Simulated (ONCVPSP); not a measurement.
# Pseudopotential generation for oxygen: ONCV, LDA (Perdew-Wang 92)

Do these settings give a usable potential? It is generated, then checked for transferability, scattering, ghosts and hardness.

Program: ONCVPSP 4.0.1.1 (patched build). Reference atom: LDA (Perdew-Wang 92), scalar-relativistic, spherical and spin-unpolarised. All values are calculated.

**1. The design**

The settings as typed:

* element: oxygen (O, Z = 8)
* type: optimised norm-conserving Vanderbilt (ONCV)
* frozen core: [He]
* valence charge: 6
* reference configuration: 2s2 2p4
* partial waves: 2s: rc 0.85 bohr, ncon 4, nbas 9, qcut 9 1/bohr, 2 projectors, debl 0.7 Ha; 2p: rc 1.90 bohr, ncon 4, nbas 8, qcut 7.3 1/bohr, 1 projector; d scattering state at 0.15 Ha: rc 2.05 bohr, ncon 5, nbas 8, qcut 5.6 1/bohr, 2 projectors, debl 2 Ha
* local potential: polynomial inside 0.70 bohr (lpopt 1, dvloc0 3 Ha)
* core correction: Teter function, fcfact 3.25, rcfact 1

An earlier all-electron run gives the scale for the radii.

All-electron outer shells of the reference configuration (LDA (PZ), scalar-relativistic, ld1.x):

| shell | level (eV) | outermost node (bohr) | outermost maximum (bohr) |
| --- | --- | --- | --- |
| 1s | -510.89 | – | 0.13 |
| 2s | -23.75 | 0.28 | 0.88 |
| 2p | -9.20 | – | 0.82 |

**2. Generating the potential**

File O.dat:

```
# ATOM AND REFERENCE CONFIGURATION
# atsym  z   nc   nv     iexc    psfile
  O 8.00    1    2  -001012      upf
#
#   n    l    f
    1    0    2.00
    2    0    2.00
    2    1    4.00
#
# PSEUDOPOTENTIAL AND OPTIMIZATION
# lmax
    2
#
#   l,   rc,      ep,       ncon, nbas, qcut
    0    0.85    0.00    4    9    9.00
    1    1.90    0.00    4    8    7.30
    2    2.05    0.15    5    8    5.60
#
# LOCAL POTENTIAL
# lloc, lpopt,  rc(5),   dvloc0
    4    1    0.70    3.00
#
# VANDERBILT-KLEINMAN-BYLANDER PROJECTORs
# l, nproj, debl
    0    2    0.70
    1    1    3.90
    2    2    2.00
#
# MODEL CORE CHARGE
# icmod, fcfact, rcfact
    3    3.25    1.00
#
# LOG DERIVATIVE ANALYSIS
# epsh1, epsh2, depsh
   -2.00    5.00    0.02
#
# OUTPUT GRID
# rlmax, drl
    6.00    0.01
#
# TEST CONFIGURATIONS
# ncnf
    4
# nvcnf
#   n    l    f
    2
    2    0    2.00
    2    1    3.00
#
    2
    2    0    2.00
    2    1    2.00
#
    2
    2    0    2.00
    2    1    1.00
#
    2
    2    0    1.00
    2    1    5.00
#
```

Launch:

```bash
$ oncvpsp.x < O.dat > O.out
```

Output in O.out (without the consistency checks and plot data):

```text
ONCVPSP  (Optimized Norm-Conservinng Vanderbilt PSeudopotential)
scalar-relativistic version 4.0.1.1, modified

#   n    l    f        energy (Ha)
    1    0    2.00    -1.8774045E+01
    2    0    2.00    -8.7292515E-01
    2    1    4.00    -3.3800406E-01

Reference configufation results
  iterations    24
  all-electron total energy (Ha)   -7.45263262D+01

Begin loop to  construct optimized pseudo wave functions
and semi-local pseudopoentials for all angular momenta

WARNING wellstate: negative energy specified for n= 3 l=  0
WARNING scattering state with energy  0.25000000
WARNING will be used for the first projector

   Wellstate for l =  0  n =  3
     eigenvalue =   0.2500
     asymptotic potential =   0.7500
     half-point radius =  4.8619

Calculating optimized projector #   1

 for l=   0

    Fraction of norm inside rc  0.318588
    Optimizing pswf for qcut=   8.98 a_B^-1,  ecut=  40.35 Ha
    Residual kinetic energy error=  4.94D-04 Ha

    Energy error per electron        Cutoff
         Ha          eV             Ha
         0.01000     0.27211       25.43
         0.00100     0.02721       36.68
         0.00010     0.00272      123.97
         0.00001     0.00027      315.73

Calculating optimized projector #   2

 for l=   0

    Fraction of norm inside rc  0.045508
    Optimizing pswf for qcut=   8.98 a_B^-1,  ecut=  40.35 Ha
    Residual kinetic energy error=  9.53D-05 Ha

    Energy error per electron        Cutoff
         Ha          eV             Ha
         0.01000     0.27211       14.76
         0.00100     0.02721       29.26
         0.00010     0.00272       40.12
         0.00001     0.00027      176.90

Calculating optimized projector #   1

 for l=   1

    Fraction of norm inside rc  0.836109
    Optimizing pswf for qcut=   7.29 a_B^-1,  ecut=  26.57 Ha
    Residual kinetic energy error=  2.22D-06 Ha

    Energy error per electron        Cutoff
         Ha          eV             Ha
         0.01000     0.27211       15.15
         0.00100     0.02721       19.19
         0.00010     0.00272       22.27
         0.00001     0.00027       25.09

   Wellstate for l =  2  n =  3
     eigenvalue =   0.1500
     asymptotic potential =   0.6500
     half-point radius = 13.5015

   Wellstate for l =  2  n =  4
     eigenvalue =   2.1500
     asymptotic potential =   2.6500
     half-point radius =  3.2659

Calculating optimized projector #   1

 for l=   2

    Fraction of norm inside rc  0.004208
    Optimizing pswf for qcut=   5.60 a_B^-1,  ecut=  15.70 Ha
    Residual kinetic energy error=  2.01D-07 Ha

    Energy error per electron        Cutoff
         Ha          eV             Ha
         0.01000     0.27211        0.37
         0.00100     0.02721        1.13
         0.00010     0.00272        4.18
         0.00001     0.00027        8.91

Calculating optimized projector #   2

 for l=   2

    Fraction of norm inside rc  0.377072
    Optimizing pswf for qcut=   5.60 a_B^-1,  ecut=  15.70 Ha
    Residual kinetic energy error=  6.98D-04 Ha

    Energy error per electron        Cutoff
         Ha          eV             Ha
         0.01000     0.27211       10.91
         0.00100     0.02721       15.10
         0.00010     0.00272       28.50
         0.00001     0.00027       57.89

Construct Vanderbilt / Kleinmman-Bylander projectors

B matrix Hermiticity error, ll=   0
   1   2    4.4812E-05

  Orthonormal projector coefficients  1.5341E+01  4.5594E+00

B matrix Hermiticity error, ll=   2
   1   2    6.2242E-06

  Orthonormal projector coefficients -5.4354E+00 -1.3234E+00

Model core correction analysis
  based on d2Exc/dn_idn_j

d2excae - all-electron derivatives

   -5.123526D-02   -4.494458D-02
   -4.494593D-02   -4.347674D-02

d2excps - pseudofunction derivatives with no core correction

   -5.243698D-02   -4.778212D-02
   -4.778315D-02   -4.467882D-02

rms 2nd derivative error    2.178908E-03

rmatch, rhocmatch    0.4064    7.7436

Teter function model core charge with specified parameters

d2excps - pseudofunction derivatives with core correction

   -5.176442D-02   -4.742660D-02
   -4.742750D-02   -4.446787D-02

rms 2nd derivative error    1.842617E-03

Pseudoatom total energy  -15.399113

Diagnostic tests using Vanderbilt-Kleinman-Bylander pseudopotentials
  1 or more projectors used as specified by nproj input data

   l    rcore       rmatch      e in        delta e   norm test  slope test

   0   0.8532584   0.8791652  -0.8729252  -0.0000179   1.0000480   1.0009162
   0   0.8532584   0.8791652   0.2500000   0.0000102   1.0001684   1.0001684

   1   1.9019978   1.9597466  -0.3380041  -0.0000009   0.9999981   1.0000029

   2   2.0558137   2.1182327   0.1500000   0.0000021   1.0000162   1.0000162
   2   2.0558137   2.1182327   2.1500000  -0.0000021   1.0001555   1.0001555

 Testing for bound ghosts
   n   l    E NL Schr. Eq   E Basis Diag.   E Cutoff

   1   0       -0.872943       -0.813086    476.49

   2   1       -0.338005       -0.337469     61.50

 Testing for highly-localized positive-energy ghosts
       l    <radius>/rc     E Basis Diag.   E Cutoff

Test configuration 0

   n   l     f        eae           eps        diff
   1   0  2.0000  -18.77404474
   2   0  2.0000   -0.87292515   -0.87294301   -1.79D-05
   2   1  4.0000   -0.33800406   -0.33800496   -9.01D-07

    Total energies and differences
      AE_ref= -7.45263262D+01  AE_tst= -7.45263262D+01  dif=  0.00D+00
      PS_ref= -1.53991132D+01  PS_tst= -1.53991132D+01  dif= -3.55D-15
      PSP excitation error=  3.55D-15

Test configuration 1

   n   l     f        eae           eps        diff
   1   0  2.0000  -19.46682094
   2   0  2.0000   -1.44792827   -1.44862063   -6.92D-04
   2   1  3.0000   -0.90366975   -0.89688658    6.78D-03

    Total energies and differences
      AE_ref= -7.45263262D+01  AE_tst= -7.39168521D+01  dif=  6.09D-01
      PS_ref= -1.53991132D+01  PS_tst= -1.47919194D+01  dif=  6.07D-01
      PSP excitation error=  2.28D-03

Test configuration 2

   n   l     f        eae           eps        diff
   1   0  2.0000  -20.35414580
   2   0  2.0000   -2.13229951   -2.12395928    8.34D-03
   2   1  2.0000   -1.59331328   -1.56037844    3.29D-02

    Total energies and differences
      AE_ref= -7.45263262D+01  AE_tst= -7.26779270D+01  dif=  1.85D+00
      PS_ref= -1.53991132D+01  PS_tst= -1.35706667D+01  dif=  1.83D+00
      PSP excitation error=  2.00D-02

Test configuration 3

   n   l     f        eae           eps        diff
   1   0  2.0000  -21.42043782
   2   0  2.0000   -2.90719435   -2.87170065    3.55D-02
   2   1  1.0000   -2.39037665   -2.29983958    9.05D-02

    Total energies and differences
      AE_ref= -7.45263262D+01  AE_tst= -7.06945413D+01  dif=  3.83D+00
      PS_ref= -1.53991132D+01  PS_tst= -1.16458864D+01  dif=  3.75D+00
      PSP excitation error=  7.86D-02

Test configuration 4

   n   l     f        eae           eps        diff
   1   0  2.0000  -18.79640493
   2   0  1.0000   -0.88977606   -0.89311461   -3.34D-03
   2   1  5.0000   -0.35267033   -0.35634495   -3.67D-03

    Total energies and differences
      AE_ref= -7.45263262D+01  AE_tst= -7.39903138D+01  dif=  5.36D-01
      PS_ref= -1.53991132D+01  PS_tst= -1.48632431D+01  dif=  5.36D-01
      PSP excitation error=  1.42D-04
```

Wall time 2 s (1 thread of Intel Xeon 6975P-C, shared host).

The projector energies used in the s channel were -0.873, 0.250 Ha; the program set a typed value aside.

All-electron and pseudo partial waves u(r) = r·R(r), from the program's wave files:

```
r (bohr)    2s AE   2s PS   2p AE   2p PS
   0.103  -0.4222  0.0931  0.1089  0.0345
   0.205  -0.2336  0.2052  0.3019  0.1308
   0.308   0.1026  0.3455  0.4879  0.2745
   0.410   0.4146  0.5074  0.6339  0.4398
   0.513   0.6568  0.6707  0.7381  0.6052
   0.615   0.8184  0.8108  0.8025  0.7455
   0.718   0.9129  0.9103  0.8357  0.8486
   0.820   0.9530  0.9530  0.8442  0.9060
   0.923   0.9543  0.9542  0.8350  0.9211
   1.025   0.9285  0.9284  0.8135  0.9014
   1.128   0.8845  0.8845  0.7834  0.8578
   1.230   0.8304  0.8303  0.7483  0.8025
   1.332   0.7706  0.7706  0.7102  0.7440
   1.435   0.7082  0.7082  0.6703  0.6879
   1.538   0.6462  0.6462  0.6301  0.6373
   1.640   0.5868  0.5868  0.5908  0.5929
   1.743   0.5299  0.5298  0.5522  0.5525
   1.845   0.4771  0.4771  0.5153  0.5153
   1.948   0.4277  0.4277  0.4797  0.4797
   2.050   0.3829  0.3828  0.4463  0.4463
   2.153   0.3415  0.3415  0.4143  0.4143
   2.255   0.3043  0.3043  0.3845  0.3845
   2.358   0.2704  0.2704  0.3562  0.3562
   2.460   0.2402  0.2402  0.3300  0.3300
   2.562   0.2131  0.2130  0.3054  0.3054
   2.665   0.1885  0.1885  0.2823  0.2823
```

Densities times 4π (e/bohr³); a dash where the program caps the true core:

```
r (bohr)  pseudo valence  true core  model core
   0.103           2.081          –       20.51
   0.308           5.692       32.8       3.635
   0.513           8.984      1.671     0.03985
   0.718           8.803    0.09139     0.00034
   0.923           6.122     0.0053   1.813e-05
   1.128           3.544  0.0003198   1.968e-06
   1.332           1.918  2.018e-05           0
   1.538            1.04  1.327e-06           0
   1.743          0.5867      1e-07           0
   1.948           0.339          0           0
   2.153          0.1984          0           0
   2.358          0.1176          0           0
   2.562         0.07069          0           0
```

**3. Transferability, from the output's test configurations**

Excitation and ionisation energies from 2s2 2p4, with the error of the potential.

```tsv
valence configuration	charge	ΔE all-electron (eV)	error AE − PS (meV)
2s2 2p3	+1	16.585	+62
2s2 2p2	+2	50.299	+544
2s2 2p1	+3	104.269	+2139
2s1 2p5	0	14.586	+3.9
```

**4. Scattering by logarithmic derivatives**

Taken from the files of the generation run. The phase is arctan(r·R′/R) of the radial function R, unwrapped, with energies in Ha. A pole is an energy at which the radial function vanishes at the test radius. The pseudo phase is shifted by a multiple of π to meet the all-electron one at the reference energy. Levels narrower than the energy grid can be missing from the poles. The last column is the largest difference on the grid between −0.5 and +0.5 Ha.

| channel | radius (bohr) | reference (Ha) | poles AE | poles PS | window around the reference with phases within 0.05 rad (Ha) | largest difference near zero (rad) |
| --- | --- | --- | --- | --- | --- | --- |
| s | 0.86 | -0.87 | none | none | the whole range | 0.000 |
| p | 1.92 | -0.34 | -0.02, 4.12 | -0.02, 4.99 | below 0.7 | 0.019 |
| d | 2.08 | 0.15 | 2.51 | 2.51 | below 3.9 | 0.000 |

Phases (rad) along the scan:

```
E (Ha)    p AE    p PS    s AE    s PS
 -1.98   1.192   1.194  -0.340  -0.340
 -1.62   1.121   1.123  -0.496  -0.496
 -1.26   0.990   0.995  -0.638  -0.638
 -0.90   0.656   0.665  -0.762  -0.762
 -0.54  -0.529  -0.524  -0.870  -0.870
 -0.18  -1.418  -1.416  -0.961  -0.961
  0.18  -1.711  -1.700  -1.040  -1.040
  0.54  -1.926  -1.893  -1.106  -1.106
  0.90  -2.235  -2.135  -1.164  -1.164
  1.26  -2.889  -2.581  -1.214  -1.214
  1.62  -3.764  -3.366  -1.257  -1.257
  1.98  -4.205  -3.978  -1.296  -1.296
  2.34  -4.402  -4.265  -1.329  -1.329
  2.70  -4.511  -4.414  -1.360  -1.360
  3.06  -4.582  -4.503  -1.387  -1.387
  3.42  -4.635  -4.564  -1.412  -1.412
  3.78  -4.677  -4.609  -1.435  -1.435
  4.14  -4.714  -4.645  -1.456  -1.456
  4.50  -4.750  -4.676  -1.475  -1.476
  4.86  -4.787  -4.703  -1.494  -1.494
```

**5. Convergence and ghost test**

Read off the output, the cutoffs (Ha) at which the residual kinetic energy of the hardest occupied pseudo-wave falls to 1 and 0.1 mHa per electron: 37 Ha and 124 Ha.

The program's own ghost test: no bound ghost flagged; no localised positive-energy state flagged.

Cutoff (Ha) at which the first wave of each channel reaches a given error (Ha per electron):

```
  error      s     p    d
1.0e-02   25.4  15.2  0.4
3.2e-03   31.3  17.3  0.6
1.0e-03   36.7  19.2  1.1
3.2e-04   44.8  20.9  2.3
1.0e-04  124.0  22.3  4.2
3.2e-05  280.8  23.6  6.5
1.0e-05  315.7  25.1  8.9
```

**6. Results**

```
                                                quantity                   value
  cutoffs for 1 and 0.1 mHa per electron, occupied waves        37 Ha and 124 Ha
                                            bound ghosts              none found
                                          GHOST(+) flags      none at low energy
                            largest test error (AE − PS)  +2139 meV, for 2s2 2p1
largest phase difference near zero energy, channels read               0.019 rad
 rms error of d²Exc/dn², without and with the model core       2.18 and 1.84 mHa
                 projector energies reset by the program     s: -0.873, 0.250 Ha
```

In words: The worst unpolarised test, 2s2 2p1, is off by 2139 meV on 104.3 eV; by total energies transferability rates as poor. That test lies far up in energy; among those under 40 eV, nearer to bonding, the largest error is 62 meV. It counts as hard, with 37 Ha needed at the looser tolerance. The tighter tolerance needs 124 Ha, and converged work needs a cutoff nearer that. At the looser tolerance the 2s wave is the slowest; 2p needs 19 Ha. It is free of bound ghosts as far as tested. Near zero energy the phases of the channels with partial waves agree within 0.019 rad. These are tests on the free atom; a crystal test is still owed.
